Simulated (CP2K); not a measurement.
**SiHF3 (SMILES F[SiH](F)F): B3LYP/6-31G(d) (spherical functions)**

What is the vertical ionisation energy of SiHF3 at B3LYP/6-31G* (spherical functions)? 

The results are computed with CP2K 2026.2.

6 further runs of the same task are left out: 5 that didn't finish, 1 set aside as unsound or not needed.

## (1) The system as given

The species is SiHF3 (5 atoms), meant as a singlet with charge 0. As SMILES, `F[SiH](F)F`. Geometry: relaxed at PBE0-D4/def2-TZVP.

Bond lengths: F1–Si2 1.573 Å, Si2–F3 1.573 Å, Si2–F4 1.573 Å, Si2–H5 1.461 Å. Angles: F1–Si2–F3 108.3°, F1–Si2–F4 108.3°, F3–Si2–F4 108.3°, F1–Si2–H5 110.7°, F3–Si2–H5 110.7°, F4–Si2–H5 110.7°.

## (2) The energy at B3LYP/6-31G(d) (spherical functions)

The input, molecule.xyz:

```xyz
5

F     -0.447100    -0.082200     1.491300
Si     0.040700     0.001700    -0.001800
F     -0.597100     1.281400    -0.657200
F     -0.495900    -1.263300    -0.767200
H      1.499400     0.062400    -0.065100
```

The input, mol.inp:

```
&GLOBAL
  PROJECT mol
  RUN_TYPE ENERGY
  PRINT_LEVEL MEDIUM
&END GLOBAL

&FORCE_EVAL
  METHOD Quickstep
  &DFT
    BASIS_SET_FILE_NAME ./6_31gs.basis
    POTENTIAL_FILE_NAME POTENTIAL
    ! Quickstep
    &QS
      METHOD GAPW
      EPS_DEFAULT 1.0E-10
    &END QS
    ! plane-wave cutoff in Ry
    &MGRID
      CUTOFF 280
      REL_CUTOFF 50
      NGRIDS 4
    &END MGRID
    ! cluster boundary conditions
    &POISSON
      PERIODIC NONE
      POISSON_SOLVER MULTIPOLE
    &END POISSON
    &SCF
      SCF_GUESS ATOMIC
      EPS_SCF 1.0E-06
      MAX_SCF 30
      &OT
        MINIMIZER CG
        PRECONDITIONER FULL_ALL
      &END OT
      &OUTER_SCF
        EPS_SCF 1.0E-06
        MAX_SCF 8
      &END OUTER_SCF
    &END SCF
    ! functional
    &XC
      &XC_FUNCTIONAL
        &HYB_GGA_XC_B3LYP
        &END HYB_GGA_XC_B3LYP
      &END XC_FUNCTIONAL
      &HF
        FRACTION 0.2
        &SCREENING
          EPS_SCHWARZ 1.0E-10
        &END SCREENING
        &MEMORY
          MAX_MEMORY 1050
        &END MEMORY
      &END HF
    &END XC
    &PRINT
      &MOMENTS
        PERIODIC F
        REFERENCE COM
        MAX_MOMENT 1
      &END MOMENTS
      &MO_CUBES
        NLUMO 1
        NHOMO -1
        WRITE_CUBE F
      &END MO_CUBES
      &LOWDIN ON
      &END LOWDIN
      &HIRSHFELD OFF
      &END HIRSHFELD
    &END PRINT
  &END DFT
  ! atoms, cell and kinds
  &SUBSYS
    ! vacuum box
    &CELL
      ABC 9.1 9.5 9.3
      PERIODIC NONE
    &END CELL
    &TOPOLOGY
      COORD_FILE_NAME molecule.xyz
      COORD_FILE_FORMAT XYZ
      &CENTER_COORDINATES
      &END CENTER_COORDINATES
    &END TOPOLOGY
    &KIND F
      BASIS_SET 6-31Gs
      POTENTIAL ALL
      LEBEDEV_GRID 194
      RADIAL_GRID 100
    &END KIND
    &KIND Si
      BASIS_SET 6-31Gs
      POTENTIAL ALL
      LEBEDEV_GRID 194
      RADIAL_GRID 100
    &END KIND
    &KIND H
      BASIS_SET 6-31Gs
      POTENTIAL ALL
      LEBEDEV_GRID 194
      RADIAL_GRID 100
    &END KIND
  &END SUBSYS
&END FORCE_EVAL
```

On the command line:

```sh
OMP_NUM_THREADS=1 cp2k.psmp mol.inp > mol.out
```

Output:

```text
CP2K| version string:                                       CP2K version 2026.2
[...]
 GLOBAL| Method name                                                        CP2K
[...]
 GLOBAL| Run type                                                         ENERGY
[...]
 DFT| Spin restricted Kohn-Sham (RKS) calculation                            RKS
 DFT| Multiplicity                                                             1
[...]
 DFT| Charge                                                                   0
[...]
 FUNCTIONAL| HYB_GGA_XC_B3LYP:
[...]
 QS| Method:                                                                GAPW
[...]
 QS| Density cutoff [a.u.]:                                                140.0
[...]
 QS| Relative density cutoff [a.u.]:                                        25.0
[...]
                             - Atoms:                                          5
[...]
                             - Spherical basis functions:                     62
[...]
 Number of electrons:                                                         42
[...]
     1 OT CG       0.15E+00    3.1     0.80752055      -554.6318088994 -5.55E+02
[...]
     6 OT CG       0.19E+00    1.1     0.00000071      -589.7966523876 -1.48E-10
  *** SCF run converged in     6 steps ***
[...]
  Overlap energy of the core charge distribution:               0.00000023985410
  Self energy of the core charge distribution:               -440.76105025799143
  Core Hamiltonian energy:                                   -174.95786726133778
  Hartree energy:                                              93.50747194795503
  Exchange-correlation energy:                                -13.70518663137505
  Hartree-Fock Exchange energy:                               -10.22502343889120
[...]
                     Mulliken Population Analysis
 #  Atom  Element  Kind  Atomic population                           Net charge
       1     F        1          9.377101                             -0.377101
       2     Si       2         12.772057                              1.227943
       3     F        1          9.377205                             -0.377205
       4     F        1          9.377189                             -0.377189
       5     H        3          1.096448                             -0.096448
 # Total charge                             42.000000                 -0.000000
[...]
  Dipole moment [Debye]
    X=  0.1260062E+01 Y=  0.5244438E-01 Z= -0.5389408E-01  Total=      1.2623042
[...]
 HOMO - LUMO gap [eV] :   12.167199
 ENERGY| Total FORCE_EVAL ( QS ) energy [hartree]           -589.796652387569452
[...]
```

Wall time 71 s (1 thread of Arm Neoverse V1, shared host); peak memory 0.49 GiB.

## (3) The doublet cation at the same level

molecule.xyz is that of step 2.

The input, run.inp:

```
&GLOBAL
    PROJECT run
    RUN_TYPE ENERGY
    PRINT_LEVEL MEDIUM
&END GLOBAL

&FORCE_EVAL
    METHOD Quickstep
    &DFT
        BASIS_SET_FILE_NAME ./6_31gs.basis
        POTENTIAL_FILE_NAME POTENTIAL
        CHARGE 1
        MULTIPLICITY 2
        UKS T
        &QS
            METHOD GAPW
            EPS_DEFAULT 1.0E-10
        &END QS
        ! real-space grids
        &MGRID
            CUTOFF 280
            REL_CUTOFF 50
            NGRIDS 4
        &END MGRID
        &POISSON
            PERIODIC NONE
            POISSON_SOLVER MULTIPOLE
        &END POISSON
        ! SCF settings
        &SCF
            SCF_GUESS ATOMIC
            EPS_SCF 1.0E-06
            MAX_SCF 30
            &OT
                MINIMIZER CG
                PRECONDITIONER FULL_ALL
            &END OT
            &OUTER_SCF
                EPS_SCF 1.0E-06
                MAX_SCF 5
            &END OUTER_SCF
        &END SCF
        ! functional
        &XC
            &XC_FUNCTIONAL
                &HYB_GGA_XC_B3LYP
                &END HYB_GGA_XC_B3LYP
            &END XC_FUNCTIONAL
            ! exact exchange
            &HF
                FRACTION 0.2
                &SCREENING
                    EPS_SCHWARZ 1.0E-10
                &END SCREENING
                &MEMORY
                    MAX_MEMORY 1050
                &END MEMORY
            &END HF
        &END XC
        &PRINT
            &MOMENTS
                PERIODIC F
                REFERENCE COM
                MAX_MOMENT 1
            &END MOMENTS
            &MO_CUBES
                NLUMO 1
                NHOMO -1
                WRITE_CUBE F
            &END MO_CUBES
            &LOWDIN ON
            &END LOWDIN
            &HIRSHFELD OFF
            &END HIRSHFELD
        &END PRINT
    &END DFT
    ! atoms, cell and kinds
    &SUBSYS
        &CELL
            ABC 9.1 9.5 9.3
            PERIODIC NONE
        &END CELL
        &TOPOLOGY
            COORD_FILE_NAME molecule.xyz
            COORD_FILE_FORMAT XYZ
            &CENTER_COORDINATES
            &END CENTER_COORDINATES
        &END TOPOLOGY
        &KIND F
            BASIS_SET 6-31Gs
            POTENTIAL ALL
            LEBEDEV_GRID 194
            RADIAL_GRID 100
        &END KIND
        &KIND Si
            BASIS_SET 6-31Gs
            POTENTIAL ALL
            LEBEDEV_GRID 194
            RADIAL_GRID 100
        &END KIND
        &KIND H
            BASIS_SET 6-31Gs
            POTENTIAL ALL
            LEBEDEV_GRID 194
            RADIAL_GRID 100
        &END KIND
    &END SUBSYS
&END FORCE_EVAL
```

On the command line:

```sh
OMP_NUM_THREADS=1 cp2k.psmp -i run.inp > run.out 2>&1
```

Output:

```text
CP2K| version string:                                       CP2K version 2026.2
[...]
 GLOBAL| Method name                                                        CP2K
[...]
 GLOBAL| Run type                                                         ENERGY
[...]
 DFT| Spin unrestricted (spin-polarized) Kohn-Sham calculation               UKS
 DFT| Multiplicity                                                             2
[...]
 DFT| Charge                                                                   1
[...]
 FUNCTIONAL| HYB_GGA_XC_B3LYP:
[...]
 QS| Method:                                                                GAPW
[...]
 QS| Density cutoff [a.u.]:                                                140.0
[...]
 QS| Relative density cutoff [a.u.]:                                        25.0
[...]
                             - Atoms:                                          5
[...]
                             - Spherical basis functions:                     62
[...]
 Number of electrons:                                                         21
[...]
     1 OT CG       0.15E+00    4.0     0.43850024      -546.1186992520 -5.46E+02
[...]
    26 OT CG       0.50E+00    2.0     0.00000081      -589.2873165019 -7.84E-10
  *** SCF run converged in    26 steps ***
[...]
  Overlap energy of the core charge distribution:               0.00000023985410
  Self energy of the core charge distribution:               -440.76105025799143
  Core Hamiltonian energy:                                   -175.54639529097432
  Hartree energy:                                              94.32037095143157
  Exchange-correlation energy:                                -13.39118889899933
  Hartree-Fock Exchange energy:                               -10.12524755220113
[...]
                     Mulliken Population Analysis
 #  Atom  Element  Kind  Atomic population (alpha,beta) Net charge  Spin moment
       1     F        1         4.692435     4.513202    -0.205637     0.179233
       2     Si       2         6.330174     6.308469     1.361357     0.021705
       3     F        1         4.692213     4.513792    -0.206005     0.178421
       4     F        1         4.692236     4.513638    -0.205873     0.178598
       5     H        3         0.592942     0.150899     0.256159     0.442043
 # Total charge and spin       21.000000    20.000000     1.000000     1.000000
[...]
  Dipole moment [Debye]
    X=  0.4036761E+01 Y=  0.1672180E+00 Z= -0.1718256E+00  Total=      4.0438755
[...]
 HOMO - LUMO gap [eV] :    2.088075
 ENERGY| Total FORCE_EVAL ( QS ) energy [hartree]           -589.287316501855912
[...]
```

Wall time 3 min (1 thread of Arm Neoverse V1, shared host); peak memory 0.59 GiB.

## (4) Results

Level: B3LYP/6-31G* (spherical functions).

```
                                          quantity          value
                       singlet SiHF3: total energy  -589.79665 Eh
                      singlet SiHF3: dipole moment         1.26 D
                        singlet SiHF3: HOMO energy      -10.71 eV
                        singlet SiHF3: LUMO energy        1.46 eV
                      singlet SiHF3: HOMO–LUMO gap       12.17 eV
                      doublet cation: total energy  -589.28732 Eh
doublet cation: HOMO energy (highest over α and β)      -19.02 eV
 doublet cation: LUMO energy (lowest over α and β)      -16.93 eV
                              doublet cation: ⟨S²⟩          0.756
vertical ionisation energy (to the doublet cation)      13.860 eV
```

What this shows: Removing an electron at fixed nuclei costs 13.86 eV (1337 kJ/mol). The negative HOMO energy of the first species, 10.71 eV, lies 3.15 eV below that difference.
